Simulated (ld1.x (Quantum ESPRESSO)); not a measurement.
**A PAW potential for Mn, from input to tests**

Task: generate the file, and judge it by its errors in other configurations, its logarithmic derivatives, its ghosts and its cutoff.

Method: ld1.x (Quantum ESPRESSO) 7.5, LDA (PW92), scalar-relativistic.

## (1) The design

The settings as typed:

```json
{"element": "manganese (Mn, Z = 25)", "type": "PAW", "frozen core": "[Ne]", "valence charge": "15", "reference configuration": "3s2 3p6 3d5 4s2 4p0", "partial waves": "3s (bound): rcut 1.30, rcutus 1.40 bohr; 4s (bound): rcut 1.30, rcutus 1.40 bohr; 3p (bound): rcut 1.25, rcutus 1.70 bohr; 4p (bound, empty): rcut 1.25, rcutus 1.70 bohr; 3d (bound): rcut 1.25, rcutus 1.70 bohr; 3d channel at 1.9 Ry: rcut 1.25, rcutus 1.70 bohr; 4f channel at 0.35 Ry: rcut 1.10, rcutus 1.50 bohr", "local potential": "all-electron potential smoothed inside 1.20 bohr (lloc = -1)", "core correction": "Bessel-smoothed model core inside 0.90 bohr", "augmentation charge": "PSQ, radius 1.20 bohr"}
```

The outer shells as boxes (Hund's rule for the drawing; the calculation is spin-unpolarised):

```
[Ne] core
3s [↑↓]
3p [↑↓][↑↓][↑↓]
3d [↑ ][↑ ][↑ ][↑ ][↑ ]
4s [↑↓]
4p [  ][  ][  ]
```

The nodes and maxima of the atom's own shells, from an earlier all-electron run, set the scale for the radii.

All-electron outer shells of the reference configuration (LDA (PW92), scalar-relativistic, ld1.x):

```
shell  level (eV)  outermost node (bohr)  outermost maximum (bohr)
   2s     -742.20                   0.08                      0.23
   2p     -629.76                      –                      0.19
   3s      -85.41                   0.34                      0.74
   3p      -54.49                   0.31                      0.75
   3d       -7.01                      –                      0.75
   4s       -5.28                   1.06                      2.47
   4p       -1.47                   1.16                      3.38
```

## (2) The generation run

Input file Mn.in:

```
 &input
   title='Mn', zed=25., rel=1, dft='PW', iswitch=3,
   config='[Ar] 3d5 4s2 4p0 4f-2',
   nld=4, rlderiv=1.85, eminld=-8.0, emaxld=5.0, deld=0.04
 /
 &inputp
   pseudotype=3, lpaw=.true., tm=.true., lloc=-1, rcloc=1.20,
   nlcc=.true., new_core_ps=.true., rcore=0.90,
   which_augfun='PSQ', rmatch_augfun=1.20,
   file_pseudopw='Mn.UPF', file_wfcaegen='ae.wfc', file_wfcncgen='nc.wfc', file_beta='beta', file_chi='chi', file_wfcusgen='us.wfc'
 /
7
3S  1  0   2.00   0.00  1.30  1.40  0.0
4S  2  0   2.00   0.00  1.30  1.40  0.0
3P  2  1   6.00   0.00  1.25  1.70  0.0
4P  3  1   0.00   0.00  1.25  1.70  0.0
3D  3  2   5.00   0.00  1.25  1.70  0.0
3D  3  2   0.00   1.90  1.25  1.70  0.0
4F  4  3  -2.00   0.35  1.10  1.50  0.0
 &test
   configts(1)='3s2 3p6 3d5 4s2 4p0'
 /
```

On the command line:

```console
ld1.x < Mn.in > Mn.out
```

What the program wrote to Mn.out (without the banner and most projector matrices):

```text
     Program LD1 v.7.5

     !!!!!!!!!!!!!!!!!!! WARNING !!!!!!!!!!!!!!!!!!!!!!!
     Message from routine ld1_readin:
     US requires at least two energies per channel 4F
     !!!!!!!!!!!!!!!!!!!!!!!!!!!!!!!!!!!!!!!!!!!!!!!!!!!
     --------------------------- All-electron run ----------------------------

     Mn
     scalar relativistic calculation

     atomic number is 25.00
     dft =PW   lsd =0 sic =0 latt =0  beta=0.20 tr2=1.0E-14
     Exchange-correlation= PW
                           (   1   4   0   0   0   0   0)
     mesh =1187 r(mesh) = 100.09544 a.u. xmin = -7.00 dx = 0.01250
     1 Ry =  13.60569312 eV, c = 137.03599908

     n l     nl                  e(Ry)          e(Ha)          e(eV)
     1 0     1S 1( 2.00)      -471.4646      -235.7323     -6414.6023
     2 0     2S 1( 2.00)       -54.5507       -27.2753      -742.1997
     2 1     2P 1( 6.00)       -46.2867       -23.1433      -629.7626
     3 0     3S 1( 2.00)        -6.2773        -3.1387       -85.4073
     3 1     3P 1( 6.00)        -4.0049        -2.0025       -54.4897
     3 2     3D 1( 5.00)        -0.5152        -0.2576        -7.0091
     4 0     4S 1( 2.00)        -0.3883        -0.1941        -5.2828
     4 1     4P 1( 0.00)        -0.1081        -0.0540        -1.4703

     final scf error:  1.7E-15 reached in  31 iterations

     Etot =   -2312.282994 Ry,   -1156.141497 Ha,  -31460.212834 eV

     Ekin =    2336.655913 Ry,    1168.327956 Ha,   31791.823283 eV
     Encl =   -5524.265963 Ry,   -2762.132982 Ha,  -75161.467427 eV
     Eh   =     974.776183 Ry,     487.388092 Ha,   13262.505612 eV
     Exc  =     -99.449127 Ry,     -49.724563 Ha,   -1353.074302 eV

     normalization and overlap integrals

     s(1S/1S) =  1.000000  <r> =   0.0610  <r2> =    0.0050  r(max) =   0.0400
     s(2S/2S) =  1.000000  <r> =   0.2801  <r2> =    0.0927  r(max) =   0.2331
     s(2P/2P) =  1.000000  <r> =   0.2474  <r2> =    0.0753  r(max) =   0.1885
     s(3S/3S) =  1.000000  <r> =   0.8532  <r2> =    0.8413  r(max) =   0.7361
     s(3P/3P) =  1.000000  <r> =   0.9054  <r2> =    0.9685  r(max) =   0.7547
     s(3D/3D) =  1.000000  <r> =   1.2224  <r2> =    2.0235  r(max) =   0.7547
     s(4S/4S) =  1.000000  <r> =   3.0688  <r2> =   10.9442  r(max) =   2.4747
     s(4P/4P) =  1.000000  <r> =   4.4068  <r2> =   23.2062  r(max) =   3.3825

     ------------------------ End of All-electron run ------------------------

     --------------------- Generating PAW atomic setup --------------------

      Generating local potential from pseudized AE potential:
      Matching radius rcloc =   1.2000

      Local pseudo, rcloc= 1.199 Estimated cut-off energy=    17.21 Ry

      Computing core charge for nlcc:

       r > 0.91 : true rho core
      Core charge pseudized with two Bessel functions
      Integrated core pseudo-charge :   0.25
      Wfc-us  3S rcutus= 1.393  Estimated cut-off energy=    27.80 Ry
      Wfc-us  4S rcutus= 1.393  Estimated cut-off energy=    56.60 Ry
      Wfc-us  3P rcutus= 1.701  Estimated cut-off energy=    29.70 Ry
      Wfc-us  4P rcutus= 1.701  Estimated cut-off energy=    56.39 Ry
      Wfc-us  3D rcutus= 1.701  Estimated cut-off energy=    40.15 Ry
      Wfc-us  3D rcutus= 1.701  Estimated cut-off energy=    73.81 Ry
      Wfc-us  4F rcutus= 1.501  Estimated cut-off energy=    61.94 Ry

     Required augmentation: PSQ   radius:    1.200000

     Q pseudized with Bessel functions
     Expected ecutrho=     362.4138 due to l1=  3   l2=  3

     Estimated PAW energy = -281.456145 Ryd

     The PAW screened D coefficients
     6.56444     3.32196     0.00000     0.00000     0.00000     0.00000
     0.00000
     3.32196     1.26927     0.00000     0.00000     0.00000     0.00000
     0.00000
     0.00000     0.00000    -2.30794     0.55029     0.00000     0.00000
     0.00000
     0.00000     0.00000     0.55029     0.06335     0.00000     0.00000
     0.00000
     0.00000     0.00000     0.00000     0.00000    -0.98302    -0.51205
     0.00000
     0.00000     0.00000     0.00000     0.00000    -0.51205    -3.60169
     0.00000
     0.00000     0.00000     0.00000     0.00000     0.00000     0.00000
    -0.02440

     The PAW descreened D coefficients (US)
     1.66385    -0.69743     0.00000     0.00000     0.00000     0.00000
     0.00000
    -0.69743    -0.78578     0.00000     0.00000     0.00000     0.00000
     0.00000
     0.00000     0.00000     4.34440    -0.09470     0.00000     0.00000
     0.00000
     0.00000     0.00000    -0.09470     0.58882     0.00000     0.00000
     0.00000
     0.00000     0.00000     0.00000     0.00000     4.95189     2.39853
     0.00000
     0.00000     0.00000     0.00000     0.00000     2.39853    -4.05735
     0.00000
     0.00000     0.00000     0.00000     0.00000     0.00000     0.00000
    -0.01894

     ------------------- End of pseudopotential generation -------------------

     [... the all-electron block is printed once more ...]


     Computing logarithmic derivative in   1.84484
     Computing logarithmic derivative in   1.84484
     Computing the partial wave expansion
     R is outside the sphere for l=    0 j= 0.00
     R is outside the sphere for l=    0 j= 0.00
     R is outside the sphere for l=    1 j= 0.00
     R is outside the sphere for l=    1 j= 0.00
     R is outside the sphere for l=    2 j= 0.00
     R is outside the sphere for l=    2 j= 0.00
     R is outside the sphere for l=    3 j= 0.00

     ---------------------- Testing the pseudopotential ----------------------

     Mn
     scalar relativistic calculation

     atomic number is 25.00   valence charge is 15.00
     dft = SLA  PW   NOGX NOGC   lsd =0 sic =0 latt =0  beta=0.20 tr2=1.0E-14
     mesh =1187 r(mesh) = 100.09544 xmin = -7.00 dx = 0.01250

     n l     nl             e AE (Ry)        e PS (Ry)    De AE-PS (Ry)
     1 0     3S   1( 2.00)       -6.27732       -6.27727       -0.00005
     2 1     3P   1( 6.00)       -4.00492       -4.00488       -0.00004
     3 2     3D   1( 5.00)       -0.51516       -0.51513       -0.00003
     2 0     4S   1( 2.00)       -0.38828       -0.38827       -0.00001
     3 1     4P   1( 0.00)       -0.10807       -0.10806       -0.00000

     eps = 5.9E-15  iter =  6

     Etot =   -2312.282994 Ry,   -1156.141497 Ha,  -31460.212834 eV
     Etotps =  -281.456126 Ry,    -140.728063 Ha,   -3829.405680 eV

     Ekin =     238.739540 Ry,     119.369770 Ha,    3248.216924 eV
     Encl =    -595.903534 Ry,    -297.951767 Ha,   -8107.680608 eV
     Ehrt =     175.157131 Ry,      87.578566 Ha,    2383.134177 eV
     Ecxc =     -99.449264 Ry,     -49.724632 Ha,   -1353.076173 eV
     (Ecc =      -0.236543 Ry,      -0.118271 Ha,      -3.218328 eV)

     ---------------------- End of pseudopotential test ----------------------
```

It took 2.5 s on 1 thread of Neoverse-V1, shared host. (Generation and the later configuration tests together.)

Partial waves on a coarse radial grid (AE all-electron, PS pseudo):

```tsv
r (bohr)	3d AE	3d PS	4p AE	4p PS
0.085	0.0402	0.0011	-0.0815	0.0196
0.170	0.1810	0.0088	-0.1037	0.0751
0.255	0.3650	0.0285	-0.0478	0.1576
0.340	0.5403	0.0641	0.0331	0.2541
0.425	0.6818	0.1170	0.1051	0.3494
0.510	0.7831	0.1860	0.1546	0.4289
0.595	0.8466	0.2675	0.1794	0.4808
0.680	0.8788	0.3559	0.1825	0.4980
0.765	0.8870	0.4447	0.1686	0.4787
0.850	0.8777	0.5269	0.1426	0.4265
0.935	0.8565	0.5965	0.1084	0.3493
1.020	0.8273	0.6488	0.0693	0.2571
1.105	0.7933	0.6813	0.0275	0.1607
1.190	0.7566	0.6940	-0.0150	0.0692
1.275	0.7187	0.6888	-0.0573	-0.0112
1.360	0.6806	0.6693	-0.0983	-0.0776
1.445	0.6431	0.6403	-0.1377	-0.1308
1.530	0.6066	0.6064	-0.1749	-0.1736
1.615	0.5715	0.5715	-0.2099	-0.2099
1.700	0.5379	0.5379	-0.2426	-0.2426
1.785	0.5059	0.5059	-0.2728	-0.2728
1.870	0.4756	0.4756	-0.3006	-0.3006
1.955	0.4470	0.4470	-0.3262	-0.3262
2.040	0.4200	0.4200	-0.3495	-0.3495
2.125	0.3946	0.3946	-0.3706	-0.3706
2.210	0.3707	0.3707	-0.3897	-0.3897
```

(Part 1 of 2 ends here.)
